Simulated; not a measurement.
**CH6B2OS: molecular dynamics**

Purpose: to follow the molecule's vibrations and see whether its bonds hold. The start is relaxed first. Runs: 250 steps of 0.25 fs at constant energy, with velocities drawn for 400 K; 250 steps of 0.25 fs at constant energy, with velocities drawn for 500 K. SMILES of the start: BOCBS.

Method: RKS B3LYP/STO-3G.

### Step 1. The starting structure

Bond lengths: B1–O2 1.422 Å, O2–C3 1.434 Å, C3–B4 1.624 Å, B4–S5 1.824 Å, B1–H6 1.199 Å, B1–H7 1.223 Å, C3–H8 1.050 Å, C3–H9 1.082 Å, B4–H10 1.227 Å, S5–H11 1.434 Å. Angles: B1–O2–C3 109.6°, O2–B1–H6 123.4°, O2–B1–H7 121.1°, H6–B1–H7 115.4°, O2–C3–B4 104.8°, O2–C3–H8 110.1°, O2–C3–H9 108.7°, B4–C3–H8 110.9°, B4–C3–H9 108.8°, H8–C3–H9 113.2°, C3–B4–S5 123.9°, C3–B4–H10 114.0°, S5–B4–H10 121.9°, B4–S5–H11 89.6°.

Coordinates:

```xyz
11

B    -0.2858    1.5732    1.3458
O     0.2748    0.4079    0.7552
C    -0.5896   -0.0666   -0.2853
B     0.1804   -1.3529   -0.9102
S     1.7957   -1.2620   -1.7521
H    -1.0719    1.5415    2.2511
H    -0.0416    2.6855    0.9011
H    -1.5187   -0.3459    0.1166
H    -0.6670    0.6986   -1.0470
H    -0.4603   -2.3972   -0.8478
H     2.4492   -1.5391   -0.5066
```

### Step 2. Preparing the start

input.yaml reads:

```yaml
crystal:
  periodic: [false, false, false]
  atoms:
    - { symbol: B, position_ang: [-0.2858, 1.5732, 1.3458] }
    - { symbol: O, position_ang: [0.2748, 0.4079, 0.7552] }
    - { symbol: C, position_ang: [-0.5896, -0.0666, -0.2853] }
    - { symbol: B, position_ang: [0.1804, -1.3529, -0.9102] }
    - { symbol: S, position_ang: [1.7957, -1.262, -1.7521] }
    - { symbol: H, position_ang: [-1.0719, 1.5415, 2.2511] }
    - { symbol: H, position_ang: [-0.0416, 2.6855, 0.9011] }
    - { symbol: H, position_ang: [-1.5187, -0.3459, 0.1166] }
    - { symbol: H, position_ang: [-0.667, 0.6986, -1.047] }
    - { symbol: H, position_ang: [-0.4603, -2.3972, -0.8478] }
    - { symbol: H, position_ang: [2.4492, -1.5391, -0.5066] }
basis:
  gaussian: { orbitals: STO-3G }
hamiltonian:
  xc: b3lyp
relax:
  f_tol: 0.02
  max_steps: 40
scf:
  lower_state_search: "off"
```

Launch:

```
$ dft run input.yaml --threads 1 --pin off --max-ram 2048MiB --backend cpu --events-out ev --progress --plain --runs-dir out
```

The log of the run, shortened:

```text
Warning: RAYON_NUM_THREADS=1 ignored (pool sized by the plan → 1); use --threads N
[...]
Functional definition: B3LYP
[...]
505 factors; integrals over basis functions are off by at most 2.5e-5 eV
[...]
mean field -15190.82146236 eV, -558.2523920330 hartree, gradient 2.8e-6 eV, S^2 0.000000; 0 other end points of the search recorded, 0 dependent functions left out
[...]
reference -15190.82165760 eV, -558.2523992082 hartree; 23, 23 occupied and 12, 12 virtual orbitals, 505 factors
relax step   1: F+E_penalty+E_count = -15190.82146236 eV  Δ(F+E_penalty+E_count) = +0.000e0 eV  max|allowed force component| = 2.686e0 eV/Å  Δτ_max = 0.0000 Å  (13 SCF iters, accepted)
[...]
relax step   4: F+E_penalty+E_count = -15191.64997637 eV  Δ(F+E_penalty+E_count) = -2.414e-1 eV  max|allowed force component| = 1.871e0 eV/Å  Δτ_max = 0.1966 Å  (24 SCF iters, accepted)
[...]
relax step   7: F+E_penalty+E_count = -15193.17780251 eV  Δ(F+E_penalty+E_count) = -5.718e-1 eV  max|allowed force component| = 9.113e-1 eV/Å  Δτ_max = 0.1948 Å  (25 SCF iters, accepted)
[...]
relax step  10: F+E_penalty+E_count = -15193.67051008 eV  Δ(F+E_penalty+E_count) = -1.310e-2 eV  max|allowed force component| = 7.083e-1 eV/Å  Δτ_max = 0.0945 Å  (18 SCF iters, accepted)
[...]
relax step  12: F+E_penalty+E_count = -15193.73235102 eV  Δ(F+E_penalty+E_count) = -2.395e-2 eV  max|allowed force component| = 3.192e-1 eV/Å  Δτ_max = 0.2000 Å  (18 SCF iters, accepted)
[...]
relax step  13: F+E_penalty+E_count = -15193.75130704 eV  Δ(F+E_penalty+E_count) = -1.896e-2 eV  max|allowed force component| = 4.198e-1 eV/Å  Δτ_max = 0.1060 Å  (19 SCF iters, accepted)
```

### Step 3. The output, continued: start relaxed

Output, continued:

```text
these checks for a lower state are left out or cut short: stability, starts, cluster_reference, orbital_swaps, neighbouring_geometries, increment
506 factors; integrals over basis functions are off by at most 2.7e-5 eV
mean field -15193.76705274 eV, -558.3606404832 hartree, gradient 2.8e-6 eV, S^2 0.000000; 0 other end points of the search recorded, 0 dependent functions left out
the calculation of the forces begins
reference -15193.76724732 eV, -558.3606476339 hartree; 23, 23 occupied and 12, 12 virtual orbitals, 506 factors
relax step  14: F+E_penalty+E_count = -15193.76705274 eV  Δ(F+E_penalty+E_count) = -1.575e-2 eV  max|allowed force component| = 5.988e-1 eV/Å  Δτ_max = 0.1950 Å  (18 SCF iters, accepted)
these checks for a lower state are left out or cut short: stability, starts, cluster_reference, orbital_swaps, neighbouring_geometries, increment
506 factors; integrals over basis functions are off by at most 3.0e-5 eV
mean field -15193.78989650 eV, -558.3614799756 hartree, gradient 2.5e-6 eV, S^2 0.000000; 0 other end points of the search recorded, 0 dependent functions left out
the calculation of the forces begins
reference -15193.79009043 eV, -558.3614871025 hartree; 23, 23 occupied and 12, 12 virtual orbitals, 506 factors
relax step  15: F+E_penalty+E_count = -15193.78989650 eV  Δ(F+E_penalty+E_count) = -2.284e-2 eV  max|allowed force component| = 3.969e-1 eV/Å  Δτ_max = 0.2000 Å  (18 SCF iters, accepted)
these checks for a lower state are left out or cut short: stability, starts, cluster_reference, orbital_swaps, neighbouring_geometries, increment
506 factors; integrals over basis functions are off by at most 3.0e-5 eV
mean field -15193.73074835 eV, -558.3593063212 hartree, gradient 3.4e-6 eV, S^2 0.000000; 0 other end points of the search recorded, 0 dependent functions left out
the calculation of the forces begins
reference -15193.73094471 eV, -558.3593135375 hartree; 23, 23 occupied and 12, 12 virtual orbitals, 506 factors
relax step  16: F+E_penalty+E_count = -15193.73074835 eV  Δ(F+E_penalty+E_count) = +5.915e-2 eV  max|allowed force component| = 8.376e-1 eV/Å  Δτ_max = 0.2000 Å  (23 SCF iters, rejected (line search))
these checks for a lower state are left out or cut short: stability, starts, cluster_reference, orbital_swaps, neighbouring_geometries, increment
506 factors; integrals over basis functions are off by at most 2.9e-5 eV
mean field evaluation 128: about -15193.7886 eV, gradient 3.4e0 eV
mean field -15193.80478302 eV, -558.3620270454 hartree, gradient 2.2e-6 eV, S^2 0.000000; 0 other end points of the search recorded, 0 dependent functions left out
the calculation of the forces begins
reference -15193.80497803 eV, -558.3620342115 hartree; 23, 23 occupied and 12, 12 virtual orbitals, 506 factors
relax step  17: F+E_penalty+E_count = -15193.80478302 eV  Δ(F+E_penalty+E_count) = -1.489e-2 eV  max|allowed force component| = 1.958e-1 eV/Å  Δτ_max = 0.0978 Å  (18 SCF iters, accepted)
these checks for a lower state are left out or cut short: stability, starts, cluster_reference, orbital_swaps, neighbouring_geometries, increment
506 factors; integrals over basis functions are off by at most 2.9e-5 eV
mean field -15193.80787729 eV, -558.3621407575 hartree, gradient 3.5e-6 eV, S^2 0.000000; 0 other end points of the search recorded, 0 dependent functions left out
the calculation of the forces begins
reference -15193.80807228 eV, -558.3621479233 hartree; 23, 23 occupied and 12, 12 virtual orbitals, 506 factors
relax step  18: F+E_penalty+E_count = -15193.80787729 eV  Δ(F+E_penalty+E_count) = -3.094e-3 eV  max|allowed force component| = 1.415e-1 eV/Å  Δτ_max = 0.0237 Å  (19 SCF iters, accepted)
these checks for a lower state are left out or cut short: stability, starts, cluster_reference, orbital_swaps, neighbouring_geometries, increment
506 factors; integrals over basis functions are off by at most 2.9e-5 eV
mean field -15193.80787745 eV, -558.3621407635 hartree, gradient 2.9e-6 eV, S^2 0.000000; 0 other end points of the search recorded, 0 dependent functions left out
the calculation of the forces begins
reference -15193.80807244 eV, -558.3621479293 hartree; 23, 23 occupied and 12, 12 virtual orbitals, 506 factors
relax step  19: F+E_penalty+E_count = -15193.80787745 eV  Δ(F+E_penalty+E_count) = -1.616e-7 eV  max|allowed force component| = 1.411e-1 eV/Å  Δτ_max = 0.0002 Å  (10 SCF iters, accepted)
these checks for a lower state are left out or cut short: stability, starts, cluster_reference, orbital_swaps, neighbouring_geometries, increment
506 factors; integrals over basis functions are off by at most 2.9e-5 eV
mean field -15193.80852225 eV, -558.3621644593 hartree, gradient 2.9e-6 eV, S^2 0.000000; 0 other end points of the search recorded, 0 dependent functions left out
the calculation of the forces begins
reference -15193.80871709 eV, -558.3621716198 hartree; 23, 23 occupied and 12, 12 virtual orbitals, 506 factors
relax step  20: F+E_penalty+E_count = -15193.80852225 eV  Δ(F+E_penalty+E_count) = -6.448e-4 eV  max|allowed force component| = 1.351e-1 eV/Å  Δτ_max = 0.0424 Å  (18 SCF iters, accepted)
these checks for a lower state are left out or cut short: stability, starts, cluster_reference, orbital_swaps, neighbouring_geometries, increment
506 factors; integrals over basis functions are off by at most 3.2e-5 eV
mean field evaluation 160: about -15193.8072 eV, gradient 2.0e-6 eV
mean field -15193.80719372 eV, -558.3621156368 hartree, gradient 2.9e-6 eV, S^2 0.000000; 0 other end points of the search recorded, 0 dependent functions left out
the calculation of the forces begins
reference -15193.80738796 eV, -558.3621227750 hartree; 23, 23 occupied and 12, 12 virtual orbitals, 506 factors
relax step  21: F+E_penalty+E_count = -15193.80719372 eV  Δ(F+E_penalty+E_count) = +1.329e-3 eV  max|allowed force component| = 1.158e-1 eV/Å  Δτ_max = 0.0732 Å  (18 SCF iters, rejected (line search))
these checks for a lower state are left out or cut short: stability, starts, cluster_reference, orbital_swaps, neighbouring_geometries, increment
506 factors; integrals over basis functions are off by at most 2.8e-5 eV
mean field -15193.81078952 eV, -558.3622477801 hartree, gradient 3.4e-6 eV, S^2 0.000000; 0 other end points of the search recorded, 0 dependent functions left out
the calculation of the forces begins
reference -15193.81098409 eV, -558.3622549303 hartree; 23, 23 occupied and 12, 12 virtual orbitals, 506 factors
relax step  22: F+E_penalty+E_count = -15193.81078952 eV  Δ(F+E_penalty+E_count) = -2.267e-3 eV  max|allowed force component| = 2.979e-2 eV/Å  Δτ_max = 0.0274 Å  (18 SCF iters, accepted)
these checks for a lower state are left out or cut short: stability, starts, cluster_reference, orbital_swaps, neighbouring_geometries, increment
506 factors; integrals over basis functions are off by at most 2.9e-5 eV
mean field -15193.81087294 eV, -558.3622508457 hartree, gradient 1.8e-6 eV, S^2 0.000000; 0 other end points of the search recorded, 0 dependent functions left out
the calculation of the forces begins
reference -15193.81106748 eV, -558.3622579949 hartree; 23, 23 occupied and 12, 12 virtual orbitals, 506 factors
relax step  23: F+E_penalty+E_count = -15193.81087294 eV  Δ(F+E_penalty+E_count) = -8.342e-5 eV  max|allowed force component| = 1.895e-2 eV/Å  Δτ_max = 0.0046 Å  (13 SCF iters, accepted)
Total energy: -15193.81106748 eV, -558.3622579949 hartree
Atom 0 at    -0.259118     1.737299     1.235192 Å, force     0.018948     0.010102    -0.011383 eV/Å
Atom 1 at     0.001612     1.195421     0.030811 Å, force    -0.018186     0.002950     0.013336 eV/Å
Atom 2 at    -0.707641    -0.051756    -0.365765 Å, force     0.005826    -0.004687    -0.001813 eV/Å
Atom 3 at     0.282396    -1.238508    -0.741920 Å, force    -0.000156    -0.000112    -0.002510 eV/Å
Atom 4 at     2.010015    -1.006337    -0.659487 Å, force    -0.001764    -0.008159    -0.000520 eV/Å
Atom 5 at    -1.030794     1.267190     1.988610 Å, force     0.001013    -0.006134    -0.002495 eV/Å
Atom 6 at     0.336821     2.715914     1.493863 Å, force    -0.006504    -0.002162     0.003789 eV/Å
Atom 7 at    -1.418175    -0.365320     0.430976 Å, force     0.000536     0.002977    -0.000371 eV/Å
Atom 8 at    -1.330132     0.206370    -1.252832 Å, force     0.001314    -0.000118    -0.001044 eV/Å
Atom 9 at    -0.185914    -2.257244    -1.076400 Å, force     0.000476    -0.000150     0.000558 eV/Å
Atom 10 at     2.366129    -2.260028    -1.062248 Å, force    -0.001504     0.005495     0.002452 eV/Å
Dipole moment:     0.074595    -0.515350    -0.268402 e Å
Checks for a lower state left out: stability, starts, cluster_reference, orbital_swaps, neighbouring_geometries, increment
```

Run time: 47 s. Hardware: 1 thread of Intel Xeon Platinum 8488C (Sapphire Rapids), shared host; peak memory 0.15 GiB.

Relaxation path:

| step | energy from step 1 (eV) | largest force component (eV/Å) |
| --- | --- | --- |
| 1 | 0.0000 | 2.6861 |
| 2 | -0.3416 | 1.2970 |
| 3 | -0.5871 | 0.8305 |
| 4 | -0.8285 | 1.8706 |
| 5 | -1.1313 | 2.1334 |
| 6 | -1.7845 | 1.4451 |
| 7 | -2.3563 | 0.9113 |
| 8 | -2.6760 | 0.6254 |
| 9 | -2.8360 | 0.5373 |
| 10 | -2.8490 | 0.7083 |
| 11 | -2.8869 | 0.3199 |
| 12 | -2.9109 | 0.3192 |
| 13 | -2.9298 | 0.4198 |
| 14 | -2.9456 | 0.5988 |
| 15 | -2.9684 | 0.3969 |
| 16x | -2.9093 | 0.8376 |
| 17 | -2.9833 | 0.1958 |
| 18 | -2.9864 | 0.1415 |
| 19 | -2.9864 | 0.1411 |
| 20 | -2.9871 | 0.1351 |
| 21x | -2.9857 | 0.1158 |
| 22 | -2.9893 | 0.0298 |
| 23 | -2.9894 | 0.0189 |

Step 1 is the start. 2 steps were tried and not accepted (marked x).

After: Bond lengths: B1–O2 1.346 Å, O2–C3 1.489 Å, C3–B4 1.591 Å, B4–S5 1.745 Å, B1–H6 1.176 Å, B1–H7 1.175 Å, C3–H8 1.113 Å, C3–H9 1.114 Å, B4–H10 1.170 Å, S5–H11 1.364 Å. Angles: B1–O2–C3 118.9°, O2–B1–H6 122.6°, O2–B1–H7 115.7°, H6–B1–H7 121.6°, O2–C3–B4 113.1°, O2–C3–H8 110.5°, O2–C3–H9 106.5°, B4–C3–H8 110.9°, B4–C3–H9 109.4°, H8–C3–H9 106.2°, C3–B4–S5 120.4°, C3–B4–H10 117.9°, S5–B4–H10 121.7°, B4–S5–H11 97.0°.

### Step 4. Run 1

250 steps of 0.25 fs at constant energy, with velocities drawn for 400 K, from the relaxed start. H is given a mass of 2.014 u.

input.yaml reads:

```yaml
crystal:
  periodic: [false, false, false]
  atoms:
    - { symbol: B, position_ang: [-0.259118, 1.737299, 1.235192] }
    - { symbol: O, position_ang: [0.001612, 1.195421, 0.030811] }
    - { symbol: C, position_ang: [-0.707641, -0.051756, -0.365765] }
    - { symbol: B, position_ang: [0.282396, -1.238508, -0.74192] }
    - { symbol: S, position_ang: [2.010015, -1.006337, -0.659487] }
    - { symbol: H, position_ang: [-1.030794, 1.26719, 1.98861] }
    - { symbol: H, position_ang: [0.336821, 2.715914, 1.493863] }
    - { symbol: H, position_ang: [-1.418175, -0.36532, 0.430976] }
    - { symbol: H, position_ang: [-1.330132, 0.20637, -1.252832] }
    - { symbol: H, position_ang: [-0.185914, -2.257244, -1.0764] }
    - { symbol: H, position_ang: [2.366129, -2.260028, -1.062248] }
basis:
  gaussian: { orbitals: STO-3G }
hamiltonian:
  xc: b3lyp
md:
  timestep: 0.25
  n_steps: 250
  ensemble: nve
  temperature: 400.0
  initial_velocities: maxwell_boltzmann
  seed: 904681
  masses: [{ species: H, mass: 2.014 }]
scf:
  lower_state_search: "off"
```

Launch:

```
$ dft run input.yaml --threads 1 --pin off --max-ram 2048MiB --backend cpu --events-out ev --progress --plain --runs-dir out
```

The log of the run, shortened:

```text
Warning: RAYON_NUM_THREADS=1 ignored (pool sized by the plan → 1); use --threads N
[...]
[... 1 set-up line as earlier in the session ...]
[...]
504 factors; integrals over basis functions are off by at most 1.5e-5 eV
[...]
mean field -15193.81084012 eV, -558.3622496396 hartree, gradient 3.2e-6 eV, S^2 0.000000; 0 other end points of the search recorded, 0 dependent functions left out
[...]
reference -15193.81103411 eV, -558.3622567686 hartree; 23, 23 occupied and 12, 12 virtual orbitals, 504 factors
[...]
md step    54: t =    13.50 fs  T =   205.3 K  F+E_penalty+E_count = -15193.58423250 eV  E_kin = 0.238826 eV  conserved = -15193.34540669 eV  (13 SCF iters)
[...]
md step    71: t =    17.75 fs  T =   199.3 K  F+E_penalty+E_count = -15193.57705500 eV  E_kin = 0.231869 eV  conserved = -15193.34518563 eV  (13 SCF iters)
md step    72: t =    18.00 fs  T =   198.5 K  F+E_penalty+E_count = -15193.57615413 eV  E_kin = 0.230973 eV  conserved = -15193.34518085 eV  (13 SCF iters)
```

### Step 5. The log goes on: dynamics from the start

Output, continued, shortened:

```text
md step    73: t =    18.25 fs  T =   199.1 K  F+E_penalty+E_count = -15193.57678548 eV  E_kin = 0.231605 eV  conserved = -15193.34518067 eV  (13 SCF iters)
[...]
md step    97: t =    24.25 fs  T =   134.9 K  F+E_penalty+E_count = -15193.50207445 eV  E_kin = 0.156894 eV  conserved = -15193.34518036 eV  (13 SCF iters)
[...]
md step   121: t =    30.25 fs  T =   158.2 K  F+E_penalty+E_count = -15193.52934719 eV  E_kin = 0.184065 eV  conserved = -15193.34528240 eV  (13 SCF iters)
[...]
md step   145: t =    36.25 fs  T =   269.6 K  F+E_penalty+E_count = -15193.65904884 eV  E_kin = 0.313632 eV  conserved = -15193.34541667 eV  (13 SCF iters)
[...]
md step   169: t =    42.25 fs  T =   230.4 K  F+E_penalty+E_count = -15193.61336257 eV  E_kin = 0.268002 eV  conserved = -15193.34536066 eV  (13 SCF iters)
md step   170: t =    42.50 fs  T =   230.3 K  F+E_penalty+E_count = -15193.61333325 eV  E_kin = 0.267971 eV  conserved = -15193.34536203 eV  (13 SCF iters)
```

### Step 6. The log goes on: dynamics from the start

The log, continued, shortened:

```text
md step   171: t =    42.75 fs  T =   229.2 K  F+E_penalty+E_count = -15193.61196369 eV  E_kin = 0.266605 eV  conserved = -15193.34535853 eV  (13 SCF iters)
[...]
md step   191: t =    47.75 fs  T =   201.8 K  F+E_penalty+E_count = -15193.57999109 eV  E_kin = 0.234754 eV  conserved = -15193.34523755 eV  (13 SCF iters)
[...]
Atom 8 at    -1.284226     0.190946    -1.346803 Å, force     0.812235     0.074573     0.656825 eV/Å
Atom 9 at    -0.153473    -2.315295    -1.050485 Å, force    -0.027047     0.486299     0.196802 eV/Å
Atom 10 at     2.344093    -2.191107    -1.290241 Å, force     0.079423    -0.095665     0.261848 eV/Å
Dipole moment:     0.083414    -0.491691    -0.273384 e Å
Checks for a lower state left out: stability, starts, cluster_reference, orbital_swaps, neighbouring_geometries, increment
```

It took 5.5 min on 1 thread of Intel Xeon Platinum 8488C (Sapphire Rapids), shared host; peak memory 0.11 GiB.

### Step 7. The trajectory

One step in 10; energies are changes from step 0:

```
time (fs)  T (K)  potential energy change (meV/atom)  total energy change (meV/atom)
      0.0    400                                 0.0                            0.00
      2.5    286                                12.1                            0.02
      5.0    187                                22.5                            0.03
      7.5    177                                23.6                            0.01
     10.0     84                                33.4                            0.03
     12.5    149                                26.6                            0.02
     15.0    241                                16.9                            0.01
     17.5    201                                21.0                            0.03
     20.0    232                                17.8                            0.02
     22.5    228                                18.2                            0.01
     25.0    106                                31.1                            0.04
     27.5    139                                27.7                            0.02
     30.0    161                                25.3                            0.02
     32.5    159                                25.5                            0.03
     35.0    246                                16.3                            0.01
     37.5    250                                15.9                            0.02
     40.0    204                                20.8                            0.03
     42.5    230                                18.0                            0.01
     45.0    188                                22.4                            0.03
     47.5    196                                21.6                            0.03
     50.0    251                                15.8                            0.01
     52.5    210                                20.1                            0.03
     55.0    223                                18.8                            0.02
     57.5    236                                17.4                            0.01
     60.0    174                                23.9                            0.03
     62.5    217                                19.4                            0.02
```

time (fs), T (K) and a bar:
```
      0.0        400 ##############################
      2.8        269 ##################
      5.5        186 ##########
      8.2        154 #######
     10.8         77 
     13.5        205 ############
     16.2        224 ##############
     19.0        208 ############
     21.8        249 ################
     24.5        123 ####
     27.2        131 #####
     30.0        161 ########
     32.5        159 ########
     35.2        254 ################
     38.0        235 ###############
     40.8        213 #############
     43.5        219 #############
     46.2        178 #########
     49.0        236 ###############
     51.8        229 ##############
     54.2        206 ############
     57.0        244 ###############
     59.8        177 #########
     62.5        217 #############
```

(Continued in part 2 of 2.)
